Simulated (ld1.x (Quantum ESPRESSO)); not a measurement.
# Pseudopotential generation for V: TM, PBE

Aim: build the potential from the settings below, then test how well it stands in for the atom: other configurations, scattering, ghost states and the plane-wave cutoff that it needs.

Program: ld1.x (Quantum ESPRESSO) 7.5. Reference atom: PBE, scalar-relativistic, spherical and spin-unpolarised. All values are calculated.

## 1. Starting point

The settings as typed:

- element: vanadium (V, Z = 23)
- type: norm-conserving Troullier–Martins (Kleinman–Bylander form)
- frozen core: [Ar]
- valence charge: 5
- reference configuration: 3d3 4s2 4p0
- partial waves: 4s (bound): rc 3.05 bohr; 4p (bound, empty): rc 3.10 bohr; 4f channel at -0.15 Ry: rc 3.05 bohr; 3d (bound): rc 2.10 bohr
- local potential: the d channel
- core correction: Bessel-smoothed model core inside 1.90 bohr

The nodes and maxima of the atom's own shells, from an earlier all-electron run, set the scale for the radii.

All-electron outer shells of the reference configuration (PBE, scalar-relativistic, ld1.x):

```csv
shell,level (eV),outermost node (bohr),outermost maximum (bohr)
3s,-70.24,0.38,0.82
3p,-44.04,0.35,0.84
3d,-5.16,–,0.90
4s,-4.70,1.17,2.76
4p,-1.44,1.30,3.63
```

## 2. Generation

V.in

```
 &input
   title='V', zed=23., rel=1, dft='PBE', iswitch=3,
   config='[Ar] 3d3 4s2 4p0 4f-2',
   nld=4, rlderiv=3.35, eminld=-2.0, emaxld=5.0, deld=0.02
 /
 &inputp
   pseudotype=2, tm=.true., lloc=2,
   nlcc=.true., new_core_ps=.true., rcore=1.90,
   file_pseudopw='V.UPF', file_wfcaegen='ae.wfc', file_wfcncgen='nc.wfc', file_beta='beta', file_chi='chi'
 /
4
4S  1  0   2.00   0.00  3.05  3.05  0.0
4P  2  1   0.00   0.00  3.10  3.10  0.0
4F  4  3  -2.00  -0.15  3.05  3.05  0.0
3D  3  2   3.00   0.00  2.10  2.10  0.0
 &test
   configts(1)='3d3 4s2 4p0'
 /
```

The run is started by

```
ld1.x < V.in > V.out
```

The output, V.out (without the banner and most projector matrices):

```text
     Program LD1 v.7.5
     --------------------------- All-electron run ----------------------------

     V
     scalar relativistic calculation

     atomic number is 23.00
     dft =PBE   lsd =0 sic =0 latt =0  beta=0.20 tr2=1.0E-14
     Exchange-correlation= PBE
                           (   1   4   3   4   0   0   0)
     mesh =1181 r(mesh) = 100.93793 a.u. xmin = -7.00 dx = 0.01250
     1 Ry =  13.60569312 eV, c = 137.03599908

     n l     nl                  e(Ry)          e(Ha)          e(eV)
     1 0     1S 1( 2.00)      -394.2962      -197.1481     -5364.6728
     2 0     2S 1( 2.00)       -44.2933       -22.1466      -602.6404
     2 1     2P 1( 6.00)       -36.9815       -18.4907      -503.1587
     3 0     3S 1( 2.00)        -5.1622        -2.5811       -70.2352
     3 1     3P 1( 6.00)        -3.2370        -1.6185       -44.0412
     3 2     3D 1( 3.00)        -0.3796        -0.1898        -5.1645
     4 0     4S 1( 2.00)        -0.3456        -0.1728        -4.7020
     4 1     4P 1( 0.00)        -0.1061        -0.0531        -1.4439

     final scf error:  5.2E-15 reached in  29 iterations

     Etot =   -1898.012815 Ry,    -949.006408 Ha,  -25823.779905 eV

     Ekin =    1915.596250 Ry,     957.798125 Ha,   26063.014723 eV
     Encl =   -4517.437358 Ry,   -2258.718679 Ha,  -61462.866401 eV
     Eh   =     794.052679 Ry,     397.026339 Ha,   10803.637071 eV
     Exc  =     -90.224385 Ry,     -45.112193 Ha,   -1227.565299 eV

     normalization and overlap integrals

     s(1S/1S) =  1.000000  <r> =   0.0664  <r2> =    0.0059  r(max) =   0.0435
     s(2S/2S) =  1.000000  <r> =   0.3082  <r2> =    0.1123  r(max) =   0.2565
     s(2P/2P) =  1.000000  <r> =   0.2741  <r2> =    0.0926  r(max) =   0.2074
     s(3S/3S) =  1.000000  <r> =   0.9484  <r2> =    1.0380  r(max) =   0.8204
     s(3P/3P) =  1.000000  <r> =   1.0166  <r2> =    1.2187  r(max) =   0.8411
     s(3D/3D) =  1.000000  <r> =   1.4490  <r2> =    2.8547  r(max) =   0.8954
     s(4S/4S) =  1.000000  <r> =   3.3503  <r2> =   12.9900  r(max) =   2.7580
     s(4P/4P) =  1.000000  <r> =   4.7239  <r2> =   26.4989  r(max) =   3.6310

     ------------------------ End of All-electron run ------------------------

     --------------------- Generating NC pseudopotential ---------------------

      Generating local pot.: lloc=2, matching radius rcloc =   2.1000

      Computing core charge for nlcc:

       r > 1.92 : true rho core
      Core charge pseudized with two Bessel functions
      Integrated core pseudo-charge :   4.99

      Wfc   4S  rcut= 3.048  Using Troullier-Martins method

      Wfc   4P  rcut= 3.125  Using Troullier-Martins method

      Wfc   4F  rcut= 3.048  Using Troullier-Martins method

     ------------------- End of pseudopotential generation -------------------

     [... the all-electron block is printed once more ...]


     Computing logarithmic derivative in   3.34771
     Computing logarithmic derivative in   3.34771
     Computing the partial wave expansion
     R is outside the sphere for l=    0 j= 0.00
     R is outside the sphere for l=    1 j= 0.00
       no projector for channel:   2
     R is outside the sphere for l=    3 j= 0.00

     ---------------------- Testing the pseudopotential ----------------------

     V
     scalar relativistic calculation

     atomic number is 23.00   valence charge is  5.00
     dft =PBE   lsd =0 sic =0 latt =0  beta=0.20 tr2=1.0E-14
     mesh =1181 r(mesh) = 100.93793 xmin = -7.00 dx = 0.01250

     n l     nl             e AE (Ry)        e PS (Ry)    De AE-PS (Ry)
     3 2     3D   1( 3.00)       -0.37958       -0.37958        0.00000
     1 0     4S   1( 2.00)       -0.34559       -0.34559        0.00000
     2 1     4P   1( 0.00)       -0.10613       -0.10613       -0.00000

     eps = 8.6E-15  iter = 13

     Etot =   -1898.012815 Ry,    -949.006408 Ha,  -25823.779905 eV
     Etotps =   -17.599603 Ry,      -8.799801 Ha,    -239.454791 eV

     Ekin =      20.027854 Ry,      10.013927 Ha,     272.492836 eV
     Encl =     -38.903549 Ry,     -19.451775 Ha,    -529.309751 eV
     Ehrt =      10.666990 Ry,       5.333495 Ha,     145.131788 eV
     Ecxc =     -10.129209 Ry,      -5.064605 Ha,    -137.814909 eV
     (Ecc =      -5.551590 Ry,      -2.775795 Ha,     -75.533235 eV)
     Epseu=       0.738312 Ry,       0.369156 Ha,      10.045246 eV

     ---------------------- End of pseudopotential test ----------------------
```

Run time: 1.7 s. Hardware: 1 thread of Neoverse-N1, shared host. This counts the later configuration tests of the new file too.

Partial waves on a coarse radial grid (AE all-electron, PS pseudo):

```csv
r (bohr),4s AE,4s PS
0.155,0.1289,0.0204
0.310,0.0805,0.0416
0.465,-0.1266,0.0644
0.620,-0.2483,0.0896
0.775,-0.2545,0.1182
0.930,-0.1813,0.1508
1.085,-0.0687,0.1884
1.240,0.0549,0.2312
1.395,0.1733,0.2790
1.550,0.2786,0.3310
1.705,0.3674,0.3852
1.860,0.4395,0.4387
2.015,0.4959,0.4882
2.170,0.5380,0.5304
2.325,0.5679,0.5630
2.480,0.5870,0.5848
2.635,0.5970,0.5964
2.790,0.5993,0.5992
2.945,0.5950,0.5950
3.100,0.5854,0.5854
3.255,0.5715,0.5715
3.410,0.5542,0.5542
3.565,0.5342,0.5342
3.720,0.5124,0.5124
3.875,0.4893,0.4893
4.030,0.4654,0.4654
```

## 3. Transferability test

V.test.in

```
 &input
   title='V', zed=23., rel=1, dft='PBE', iswitch=2,
   config='[Ar] 3d3 4s2 4p0 4f-2'
 /
 &test
   file_pseudo='V.UPF', nconf=8,
   configts(1)='3d3 4s2 4p0',
   configts(2)='3d3 4s1 4p0',
   configts(3)='3d3 4s0 4p0',
   configts(4)='3d2 4s0 4p0',
   configts(5)='3d1 4s0 4p0',
   configts(6)='3d3 4s0 4p2',
   configts(7)='3d3 4s0 4p1',
   configts(8)='3d2 4s2 4p0'
 /
```

The run is started by

```
ld1.x < V.test.in > V.test.out
```

V.test.out, the pseudopotential blocks, each with the warnings that came before it:

```text
     ---------------------- Testing the pseudopotential ----------------------

     V
     scalar relativistic calculation

     atomic number is 23.00   valence charge is  5.00
     dft =PBE   lsd =0 sic =0 latt =0  beta=0.20 tr2=1.0E-14
     mesh =1181 r(mesh) = 100.93793 xmin = -7.00 dx = 0.01250

     n l     nl             e AE (Ry)        e PS (Ry)    De AE-PS (Ry)
     3 2     3D   1( 3.00)       -0.37958       -0.37958        0.00000
     1 0     4S   1( 2.00)       -0.34559       -0.34559        0.00000
     2 1     4P   1( 0.00)       -0.10613       -0.10613       -0.00000

     eps = 8.8E-15  iter = 13

     Etot =   -1898.012815 Ry,    -949.006408 Ha,  -25823.779905 eV
     Etotps =   -17.599603 Ry,      -8.799801 Ha,    -239.454791 eV

     Ekin =      20.027854 Ry,      10.013927 Ha,     272.492836 eV
     Encl =     -38.903549 Ry,     -19.451775 Ha,    -529.309752 eV
     Ehrt =      10.666990 Ry,       5.333495 Ha,     145.131788 eV
     Ecxc =     -10.129209 Ry,      -5.064605 Ha,    -137.814910 eV
     (Ecc =      -5.551590 Ry,      -2.775795 Ha,     -75.533235 eV)
     Epseu=       0.738312 Ry,       0.369156 Ha,      10.045246 eV

     ---------------------- End of pseudopotential test ----------------------

     ---------------------- Testing the pseudopotential ----------------------

     V
     [...]
     n l     nl             e AE (Ry)        e PS (Ry)    De AE-PS (Ry)
     3 2     3D   1( 3.00)       -0.92848       -0.92706       -0.00142
     1 0     4S   1( 1.00)       -0.80115       -0.80184        0.00069
     2 1     4P   1( 0.00)       -0.50232       -0.50267        0.00035

     eps = 1.7E-16  iter = 12

     Etot =   -1897.444328 Ry,    -948.722164 Ha,  -25816.045246 eV
     Etotps =   -17.030845 Ry,      -8.515422 Ha,    -231.716445 eV
     dEtot_ae =       0.568487 Ry
     dEtot_ps =       0.568758 Ry,   Delta E=      -0.000271 Ry

     [...]
     ---------------------- End of pseudopotential test ----------------------

     Warning: n=2, l=1 expected 0 nodes, found 1
     ---------------------- Testing the pseudopotential ----------------------

     V
     [...]
     n l     nl             e AE (Ry)        e PS (Ry)    De AE-PS (Ry)
     3 2     3D   1( 3.00)       -1.56677       -1.56940        0.00263
     1 0     4S   1( 0.00)       -1.30829       -1.31328        0.00499
     2 1     4P   1( 0.00)       -0.95286       -0.95286        0.00000

     eps = 1.9E-16  iter = 10

     Etot =   -1896.393595 Ry,    -948.196797 Ha,  -25801.749288 eV
     Etotps =   -15.977739 Ry,      -7.988869 Ha,    -217.388209 eV
     dEtot_ae =       1.619221 Ry
     dEtot_ps =       1.621864 Ry,   Delta E=      -0.002643 Ry

     [...]
     ---------------------- End of pseudopotential test ----------------------

     Warning: n=1, l=0 expected 0 nodes, found 1
     ---------------------- Testing the pseudopotential ----------------------

     V
     [...]
     n l     nl             e AE (Ry)        e PS (Ry)    De AE-PS (Ry)
     3 2     3D   1( 2.00)       -2.71620       -2.75953        0.04334  !
     1 0     4S   1( 0.00)       -2.04038       -2.04038        0.00000
     2 1     4P   1( 0.00)       -1.60409       -1.60409        0.00000

     eps = 3.8E-18  iter =  9

     Etot =   -1894.269646 Ry,    -947.134823 Ha,  -25772.851498 eV
     Etotps =   -13.830995 Ry,      -6.915497 Ha,    -188.180267 eV
     dEtot_ae =       3.743169 Ry
     dEtot_ps =       3.768608 Ry,   Delta E=      -0.025439 Ry

     [...]
     ---------------------- End of pseudopotential test ----------------------

     ---------------------- Testing the pseudopotential ----------------------

     V
     [...]
     n l     nl             e AE (Ry)        e PS (Ry)    De AE-PS (Ry)
     3 2     3D   1( 1.00)       -4.05592       -4.12154        0.06562  !
     1 0     4S   1( 0.00)       -2.86898       -2.86898        0.00000
     2 1     4P   1( 0.00)       -2.35984       -2.35984        0.00000

     eps = 2.2E-16  iter =  7

     Etot =   -1890.898022 Ry,    -945.449011 Ha,  -25726.978210 eV
     Etotps =   -10.401732 Ry,      -5.200866 Ha,    -141.522767 eV
     dEtot_ae =       7.114793 Ry
     dEtot_ps =       7.197871 Ry,   Delta E=      -0.083078 Ry

     [...]
     ---------------------- End of pseudopotential test ----------------------

     ---------------------- Testing the pseudopotential ----------------------

     V
     [...]
     n l     nl             e AE (Ry)        e PS (Ry)    De AE-PS (Ry)
     3 2     3D   1( 3.00)       -0.56504       -0.57214        0.00710  !
     1 0     4S   1( 0.00)       -0.45707       -0.45829        0.00122
     2 1     4P   1( 2.00)       -0.19417       -0.19409       -0.00008

     eps = 4.1E-15  iter = 18

     Etot =   -1897.509003 Ry,    -948.754502 Ha,  -25816.925197 eV
     Etotps =   -17.094722 Ry,      -8.547361 Ha,    -232.585539 eV
     dEtot_ae =       0.503812 Ry
     dEtot_ps =       0.504881 Ry,   Delta E=      -0.001069 Ry

     [...]
     ---------------------- End of pseudopotential test ----------------------

     BEWARE! Errors in PS-KS equations
     Warning: n=3, l=2 expected 0 nodes, found 1
     ---------------------- Testing the pseudopotential ----------------------

     V
     [...]
     n l     nl             e AE (Ry)        e PS (Ry)    De AE-PS (Ry)
     3 2     3D   1( 3.00)       -1.01479       -1.56940        0.55462  !
     1 0     4S   1( 0.00)       -0.85381       -1.10996        0.25614  !
     2 1     4P   1( 1.00)       -0.54932       -0.56287        0.01356  !

     eps = 2.2E-15  iter = 39

     Etot =   -1897.142618 Ry,    -948.571309 Ha,  -25811.940268 eV
     Etotps =   -16.540611 Ry,      -8.270305 Ha,    -225.046473 eV
     dEtot_ae =       0.870197 Ry
     dEtot_ps =       1.058992 Ry,   Delta E=      -0.188795 Ry

     [...]
     ---------------------- End of pseudopotential test ----------------------

     ---------------------- Testing the pseudopotential ----------------------

     V
     [...]
     n l     nl             e AE (Ry)        e PS (Ry)    De AE-PS (Ry)
     3 2     3D   1( 2.00)       -1.27950       -1.29858        0.01907  !
     1 0     4S   1( 2.00)       -0.91946       -0.91862       -0.00085
     2 1     4P   1( 0.00)       -0.58514       -0.58514        0.00000

     eps = 2.4E-16  iter = 14

     Etot =   -1897.206208 Ry,    -948.603104 Ha,  -25812.805456 eV
     Etotps =   -16.783313 Ry,      -8.391656 Ha,    -228.348603 eV
     dEtot_ae =       0.806607 Ry
     dEtot_ps =       0.816290 Ry,   Delta E=      -0.009683 Ry

     [...]
     ---------------------- End of pseudopotential test ----------------------
```

1 test gave no usable energy difference (3d3 4s0 4p1).

Excitation and ionisation energies from 3d3 4s2 4p0, with the error of the potential. A star marks tests that logged a warning.

```tsv
valence configuration	charge	ΔE all-electron (eV)	error AE − PS (meV)
3d3 4s1 4p0	+1	7.735	-3.7
3d3 4s0 4p0 *	+2	22.031	-36
3d2 4s0 4p0 *	+3	50.928	-346
3d1 4s0 4p0	+4	96.802	-1130
3d3 4s0 4p2	0	6.855	-15
3d2 4s2 4p0	+1	10.974	-132
```

## 4. Logarithmic derivatives

Taken from the files of the generation run. The phase is arctan(r·u′/u) with u = r·R, unwrapped, with energies in Ry. A pole is an energy at which the radial function vanishes at the test radius. The pseudo phase is shifted by a multiple of π to meet the all-electron one at the reference energy. Levels narrower than the energy grid can be missing from the poles. The last column is the largest difference on the grid between −1 and +1 Ry.

| channel | radius (bohr) | reference (Ry) | poles AE | poles PS | window around the reference with phases within 0.05 rad (Ry) | largest difference near zero (rad) |
| --- | --- | --- | --- | --- | --- | --- |
| s | 3.35 | -0.35 | 0.57 | 0.54, 3.46 | below 1.3 | 0.017 |
| p | 3.35 | -0.11 | 1.25 | 1.23 | below 2.5 | 0.002 |
| d | 3.35 | -0.38 | -0.30, 2.46 | -0.30, 2.81 | below 0.5 | 0.256 |
| f | 3.35 | -0.15 | 2.84 | 2.86 | below 4.3 | 0.001 |

Phases (rad) along the scan:

```csv
E (Ry),d AE,d PS,f AE,f PS
-2.00,1.361,1.361,1.389,1.389
-1.52,1.329,1.329,1.372,1.372
-1.04,1.272,1.273,1.348,1.348
-0.56,1.017,1.021,1.313,1.313
-0.08,-1.828,-1.822,1.258,1.258
0.40,-2.114,-2.081,1.155,1.155
0.88,-3.116,-2.860,0.887,0.887
1.36,-4.305,-4.170,-0.198,-0.190
1.84,-4.576,-4.513,-1.194,-1.189
2.32,-4.689,-4.638,-1.448,-1.444
2.80,-4.764,-4.710,-1.563,-1.559
3.28,-4.840,-4.766,-1.649,-1.645
3.76,-4.960,-4.823,-1.755,-1.751
4.24,-5.320,-4.901,-2.006,-2.034
4.72,-7.007,-5.053,-3.538,-3.955
```

## 5. Plane-wave convergence, by spherical Bessel functions

This step uses the generator's waves and projectors in a separate script. Basis: spherical Bessel functions vanishing at 20 bohr, q² up to the cutoff; potential fixed at the reference.

All-electron valence levels (Ry): 4s -0.3456, 4p -0.1061, 3d -0.3796. The lowest levels of each channel (Ry) by cutoff; the last column sums, over occupied levels, occupation times the distance from the level at 400 Ry. A positive value at high cutoff is not a bound level.

```csv
cutoff (Ry),s #1,s #2,p #1,p #2,f #1,d #1,Σ f·Δε (mRy)
8,-1.8503,-0.3427,-0.1061,0.0445,0.1064,0.0443,1277.5
12,-3.9540,-0.3451,-0.1061,0.0445,0.1064,0.0424,1266.7
18,-5.6666,-0.3455,-0.5846,-0.1061,0.1064,0.0285,1224.3
21,-6.0788,-0.3456,-0.9652,-0.1061,0.1064,-0.0047,1124.7
30,-6.6447,-0.3456,-1.7268,-0.1061,0.1064,-0.2060,520.7
40,-6.8146,-0.3456,-1.9845,-0.1061,0.1064,-0.3508,86.5
50,-6.8235,-0.3456,-2.0429,-0.1061,0.1064,-0.3765,9.1
55,-6.8236,-0.3456,-2.0462,-0.1061,0.1064,-0.3786,3.0
70,-6.8245,-0.3456,-2.0469,-0.1061,0.1064,-0.3794,0.4
90,-6.8251,-0.3456,-2.0474,-0.1061,0.1064,-0.3795,0.3
400,-6.8254,-0.3456,-2.0477,-0.1061,0.1064,-0.3796,0.0
```

The sum stays within 10 mRy from 50 Ry and within 1 mRy from 70 Ry. The sum leaves out empty levels, which can need more. Ghost test: ghost states, bound below the all-electron valence or empty levels of the same l: s at -92.9 eV, p at -27.9 eV.

## 6. What came out

```
                                                quantity                                         value
               cutoffs for 10 and 1 mRy, occupied levels                               50 Ry and 70 Ry
                                            bound ghosts                s at -92.86 eV, p at -27.86 eV
                            largest test error (AE − PS)  -1130 meV, for 3d1 4s0 4p0 (1 test unsolved)
largest phase difference near zero energy, channels read                                     0.256 rad
```

What this shows: It has a bound ghost (s, p), a state that the atom doesn't have, and that rules the file out. The worst unpolarised test, 3d1 4s0 4p0, is off by 1130 meV on 96.8 eV; by total energies transferability rates as poor. That test lies far up in energy; among those under 40 eV, nearer to bonding, the largest error is 132 meV. Of the tests 1 gave no usable energy difference, which is a warning in itself. By its cutoff, 50 Ry for the looser tolerance, it is of middling hardness. The slowest occupied level is 3d: taken alone it needs 60 Ry to come within 1 mRy, against 12 Ry for 4s. Of the channels read, d scatters worst near zero energy, by up to 0.26 rad. All of this concerns the isolated atom, not yet a solid.
